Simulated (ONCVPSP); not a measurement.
# Tb, ONCV: a sweep of the debl of the p channel, part 2 of 3

One potential is built and tested. Then the debl of the p channel is changed, to learn what it costs or gains.

ONCVPSP 4.0.1; first potential PBEsol, scalar-relativistic. Earlier steps stand in the parts before.

### Step 6. Variant: debl of the p channel (Ha) = 0.5

Tb.dat reads:

```
# ATOM AND REFERENCE CONFIGURATION
# atsym  z   nc   nv     iexc    psfile
  Tb 65.00   10    4  -116133      upf
#
#   n    l    f
    1    0    2.00
    2    0    2.00
    2    1    6.00
    3    0    2.00
    3    1    6.00
    3    2   10.00
    4    0    2.00
    4    1    6.00
    4    2   10.00
    4    3    8.00
    5    0    2.00
    5    1    6.00
    5    2    1.00
    6    0    1.00
#
# PSEUDOPOTENTIAL AND OPTIMIZATION
# lmax
    3
#
#   l,   rc,      ep,       ncon, nbas, qcut
    0    2.30    0.00    5    9    5.10
    1    1.80    0.00    3    6    6.00
    2    1.80    0.00    4    8    6.20
    3    2.15    0.43    3    8    4.50
#
# LOCAL POTENTIAL
# lloc, lpopt,  rc(5),   dvloc0
    2    5    1.80    0.00
#
# VANDERBILT-KLEINMAN-BYLANDER PROJECTORs
# l, nproj, debl
    0    2    3.20
    1    2    0.50
    2    0    3.30
    3    2    3.50
#
# MODEL CORE CHARGE
# icmod, fcfact, rcfact
    1    0.55    0.00
#
# LOG DERIVATIVE ANALYSIS
# epsh1, epsh2, depsh
   -4.00    5.00    0.02
#
# OUTPUT GRID
# rlmax, drl
    6.00    0.01
#
# TEST CONFIGURATIONS
# ncnf
    4
# nvcnf
#   n    l    f
    4
    5    0    2.00
    5    1    6.00
    5    2    1.00
    6    0    2.00
#
    4
    5    0    2.00
    5    1    6.00
    5    2    1.00
    6    0    0.00
#
    4
    5    0    2.00
    5    1    6.00
    5    2    0.00
    6    0    0.00
#
    5
    5    0    2.00
    5    1    6.00
    5    2    1.00
    6    0    1.00
    6    1    1.00
#
```

Command:

```console
oncvpsp.x < Tb.dat > Tb.out
```

The output, Tb.out (without the consistency checks and plot data):

```text
ONCVPSP  (Optimized Norm-Conservinng Vanderbilt PSeudopotential)
scalar-relativistic version 4.0.1

[... all-electron levels as in step 2 ...]

Begin loop to  construct optimized pseudo wave functions
and semi-local pseudopoentials for all angular momenta

Calculating optimized projector #   1

 for l=   0

    Fraction of norm inside rc  0.974282
    Optimizing pswf for qcut=   5.11 a_B^-1,  ecut=  13.04 Ha
    Residual kinetic energy error=  5.23D-05 Ha

    Energy error per electron        Cutoff
         Ha          eV             Ha
         0.01000     0.27211        6.93
         0.00100     0.02721       10.11
         0.00010     0.00272       12.27
         0.00001     0.00027       37.55

Calculating optimized projector #   2

 for l=   0

    Fraction of norm inside rc  0.110261
    Optimizing pswf for qcut=   5.11 a_B^-1,  ecut=  13.04 Ha
    Residual kinetic energy error=  4.89D-05 Ha

    Energy error per electron        Cutoff
         Ha          eV             Ha
         0.01000     0.27211        3.81
         0.00100     0.02721        9.57
         0.00010     0.00272       12.22
         0.00001     0.00027       26.76

WARNING wellstate: negative energy specified for n= 6 l=  1
WARNING scattering state with energy  0.25000000
WARNING will be used for the first projector

   Wellstate for l =  1  n =  6
     eigenvalue =   0.2500
     asymptotic potential =   0.7500
     half-point radius =  3.0791

Calculating optimized projector #   1

 for l=   1

    Fraction of norm inside rc  0.730652
    Optimizing pswf for qcut=   5.99 a_B^-1,  ecut=  17.96 Ha
    Residual kinetic energy error=  5.04D-05 Ha

    Energy error per electron        Cutoff
         Ha          eV             Ha
         0.01000     0.27211        5.71
         0.00100     0.02721       13.30
         0.00010     0.00272       16.87
         0.00001     0.00027       38.64

Calculating optimized projector #   2

 for l=   1

    Fraction of norm inside rc  0.115118
    Optimizing pswf for qcut=   5.99 a_B^-1,  ecut=  17.96 Ha
    Residual kinetic energy error=  7.09D-05 Ha

    Energy error per electron        Cutoff
         Ha          eV             Ha
         0.01000     0.27211        5.50
         0.00100     0.02721       13.35
         0.00010     0.00272       17.38
         0.00001     0.00027       31.72

Calculating optimized projector #   1

 for l=   2

    Fraction of norm inside rc  0.272646
    Optimizing pswf for qcut=   6.20 a_B^-1,  ecut=  19.23 Ha
    Residual kinetic energy error=  4.71D-06 Ha

    Energy error per electron        Cutoff
         Ha          eV             Ha
         0.01000     0.27211        6.34
         0.00100     0.02721        8.70
         0.00010     0.00272       10.83
         0.00001     0.00027       17.14

   Wellstate for l =  3  n =  5
     eigenvalue =   0.4300
     asymptotic potential =   0.9300
     half-point radius =  4.0875

   Wellstate for l =  3  n =  7
     eigenvalue =   3.9300
     asymptotic potential =   4.4300
     half-point radius =  3.4496

Calculating optimized projector #   1

 for l=   3

    Fraction of norm inside rc  0.119652
    Optimizing pswf for qcut=   4.50 a_B^-1,  ecut=  10.14 Ha
    Residual kinetic energy error=  3.17D-03 Ha

    Energy error per electron        Cutoff
         Ha          eV             Ha
         0.01000     0.27211        7.65
         0.00100     0.02721       28.43
         0.00010     0.00272       76.80

Calculating optimized projector #   2

 for l=   3

    Fraction of norm inside rc  0.173429
    Optimizing pswf for qcut=   4.50 a_B^-1,  ecut=  10.14 Ha
    Residual kinetic energy error=  1.79D-01 Ha

    Energy error per electron        Cutoff
         Ha          eV             Ha
         0.01000     0.27211       73.61
         0.00100     0.02721      119.57

Construct Vanderbilt / Kleinmman-Bylander projectors

B matrix Hermiticity error, ll=   0
   1   2    1.7097E-04

  Orthonormal projector coefficients  2.7018E+00 -1.3155E-01

B matrix Hermiticity error, ll=   1
   1   2    1.8502E-04

  Orthonormal projector coefficients  2.1613E+00 -1.2612E-01

B matrix Hermiticity error, ll=   3
   1   2   -1.8926E-04

  Orthonormal projector coefficients -1.9167E+01  2.1917E+00

Model core correction analysis
  based on d2Exc/dn_idn_j

d2excae - all-electron derivatives

   -2.550806D-02   -2.221049D-02   -8.643688D-03   -1.352524D-03
   -2.229453D-02   -2.206410D-02   -1.084447D-02   -1.161973D-03
   -9.092023D-03   -1.154252D-02   -8.434511D-03   -8.978239D-04
   -1.775016D-03   -1.981471D-03   -1.761076D-03   -4.556833D-04

d2excps - pseudofunction derivatives with no core correction

   -4.276459D-02   -3.090259D-02   -1.072848D-02   -3.085428D-03
   -3.100129D-02   -2.884623D-02   -1.298585D-02   -1.850929D-03
   -1.125086D-02   -1.379909D-02   -9.500126D-03   -1.051882D-03
   -3.578410D-03   -2.805501D-03   -2.057536D-03   -6.617803D-04

rms 2nd derivative error    5.714721E-03

Polynomial model core charge

d2excps - pseudofunction derivatives with core correction

   -2.211466D-02   -2.025289D-02   -8.417804D-03   -1.177191D-03
   -2.033674D-02   -2.167638D-02   -1.101431D-02   -1.027195D-03
   -8.866020D-03   -1.171235D-02   -8.524443D-03   -8.886533D-04
   -1.599581D-03   -1.846655D-03   -1.752052D-03   -4.404208D-04

rms 2nd derivative error    1.106704E-03

Pseudoatom total energy  -37.879783

Diagnostic tests using Vanderbilt-Kleinman-Bylander pseudopotentials
  1 or more projectors used as specified by nproj input data

   l    rcore       rmatch      e in        delta e   norm test  slope test

   0   2.3046236   2.3745970  -2.1212478   0.0000002   1.0001969   1.0001857
   0   2.3046236   2.3745970  -0.3463866   0.0000010   1.0000146   1.0000126

   1   1.8033615   1.8581155  -1.2610681   0.0000192   1.0001217   1.0001633
   1   1.8033615   1.8581155   0.2500000  -0.0000039   1.0002701   1.0002701

   2   1.8033615   1.8581155  -0.3076517   0.0000041   1.0000071   1.0000663

   3   2.1578548   2.2233719   0.4300000  -0.0010952   1.0000860   1.0000860
   3   2.1578548   2.2233719   3.9300000  -0.0027217   1.0015119   1.0015119

 Testing for bound ghosts
   n   l    E NL Schr. Eq   E Basis Diag.   E Cutoff

   1   0       -2.121248       -2.121247     66.19
   2   0       -0.346386       -0.335655     66.19

   2   1       -1.261049       -1.260991     47.59

   4   3       -0.040144        0.159403     82.68

 Testing for highly-localized positive-energy ghosts
       l    <radius>/rc     E Basis Diag.   E Cutoff

Test configuration 0

   n   l     f        eae           eps        diff
   1   0  2.0000-1905.59061245
   2   0  2.0000 -316.30854960
   2   1  6.0000 -281.14146397
   3   0  2.0000  -70.55744400
   3   1  6.0000  -59.71460797
   3   2 10.0000  -45.58293430
   4   0  2.0000  -14.36729013
   4   1  6.0000  -10.79232119
   4   2 10.0000   -5.88621547
   4   3  8.0000   -0.56662435
   5   0  2.0000   -2.12124782   -2.12124763    1.93D-07
   5   1  6.0000   -1.26106810   -1.26104894    1.92D-05
   5   2  1.0000   -0.30765172   -0.30764761    4.11D-06
   6   0  1.0000   -0.34638656   -0.34638557    9.87D-07

    Total energies and differences
      AE_ref= -1.17046128D+04  AE_tst= -1.17046128D+04  dif=  0.00D+00
      PS_ref= -3.78797834D+01  PS_tst= -3.78797834D+01  dif= -2.84D-14
      PSP excitation error=  2.84D-14

Test configuration 1

   n   l     f        eae           eps        diff
   1   0  2.0000-1905.35335039
   2   0  2.0000 -316.07245909
   2   1  6.0000 -280.90530196
   3   0  2.0000  -70.32169210
   3   1  6.0000  -59.47884772
   3   2 10.0000  -45.34718712
   4   0  2.0000  -14.13143911
   4   1  6.0000  -10.55645052
   4   2 10.0000   -5.65036269
   4   3  8.0000   -0.33090582
   5   0  2.0000   -1.88523840   -1.88327694    1.96D-03
   5   1  6.0000   -1.02536119   -1.02434670    1.01D-03
   5   2  1.0000   -0.08988127   -0.08969265    1.89D-04
   6   0  2.0000   -0.15494944   -0.15481455    1.35D-04

    Total energies and differences
      AE_ref= -1.17046128D+04  AE_tst= -1.17048616D+04  dif= -2.49D-01
      PS_ref= -3.78797834D+01  PS_tst= -3.81285681D+01  dif= -2.49D-01
      PSP excitation error= -3.93D-05

Test configuration 2

   n   l     f        eae           eps        diff
   1   0  2.0000-1905.86865515
   2   0  2.0000 -316.58481592
   2   1  6.0000 -281.41785195
   3   0  2.0000  -70.83281461
   3   1  6.0000  -59.98999639
   3   2 10.0000  -45.85835753
   4   0  2.0000  -14.64287827
   4   1  6.0000  -11.06797774
   4   2 10.0000   -6.16190809
   4   3  8.0000   -0.84196350
   5   0  2.0000   -2.39700708   -2.40142042   -4.41D-03
   5   1  6.0000   -1.53510341   -1.53777792   -2.67D-03
   5   2  1.0000   -0.55642524   -0.55755376   -1.13D-03

    Total energies and differences
      AE_ref= -1.17046128D+04  AE_tst= -1.17041641D+04  dif=  4.49D-01
      PS_ref= -3.78797834D+01  PS_tst= -3.74305941D+01  dif=  4.49D-01
      PSP excitation error= -4.73D-04

Test configuration 3

   n   l     f        eae           eps        diff
   1   0  2.0000-1906.28922362
   2   0  2.0000 -317.00732399
   2   1  6.0000 -281.84046151
   3   0  2.0000  -71.25064831
   3   1  6.0000  -60.40788979
   3   2 10.0000  -46.27701165
   4   0  2.0000  -15.06092321
   4   1  6.0000  -11.48643241
   4   2 10.0000   -6.58107898
   4   3  8.0000   -1.25948845
   5   0  2.0000   -2.81288076   -2.82718095   -1.43D-02
   5   1  6.0000   -1.93968270   -1.95086797   -1.12D-02

    Total energies and differences
      AE_ref= -1.17046128D+04  AE_tst= -1.17034351D+04  dif=  1.18D+00
      PS_ref= -3.78797834D+01  PS_tst= -3.66979259D+01  dif=  1.18D+00
      PSP excitation error= -4.15D-03

Test configuration 4

   n   l     f        eae           eps        diff
   1   0  2.0000-1905.40258682
   2   0  2.0000 -316.12121216
   2   1  6.0000 -280.95405355
   3   0  2.0000  -70.37032772
   3   1  6.0000  -59.52748291
   3   2 10.0000  -45.39582432
   4   0  2.0000  -14.18023480
   4   1  6.0000  -10.60526551
   4   2 10.0000   -5.69918686
   4   3  8.0000   -0.37970141
   5   0  2.0000   -1.93455085   -1.93415675    3.94D-04
   5   1  6.0000   -1.07413496   -1.07388131    2.54D-04
   5   2  1.0000   -0.12789131   -0.12782056    7.08D-05
   6   0  1.0000   -0.18245413   -0.18240858    4.55D-05
   6   1  1.0000   -0.07072404   -0.07071098    1.31D-05

    Total energies and differences
      AE_ref= -1.17046128D+04  AE_tst= -1.17047524D+04  dif= -1.40D-01
      PS_ref= -3.78797834D+01  PS_tst= -3.80194156D+01  dif= -1.40D-01
      PSP excitation error=  2.97D-05
```

It took 7 s on 1 thread, shared host.

The projector energies used in the p channel were -1.261, 0.250 Ha; the program set a typed value aside.

Excitation and ionisation energies from 5s2 5p6 5d1 6s1, with the error of the potential.

```tsv
valence configuration	charge	ΔE all-electron (eV)	error AE − PS (meV)
5s2 5p6 5d1 6s2	0	-6.771	-1.1
5s2 5p6 5d1 6s0	+2	12.210	-13
5s2 5p6 5d0 6s0	+3	32.047	-113
5s2 5p6 5d1 6s1 6p1	0	-3.799	+0.8
```

Against the first potential, the loose cutoff stays at 13 Ha, the largest test error stays at -113 meV and there is no bound ghost.

(Continued in part 3 of 3.)
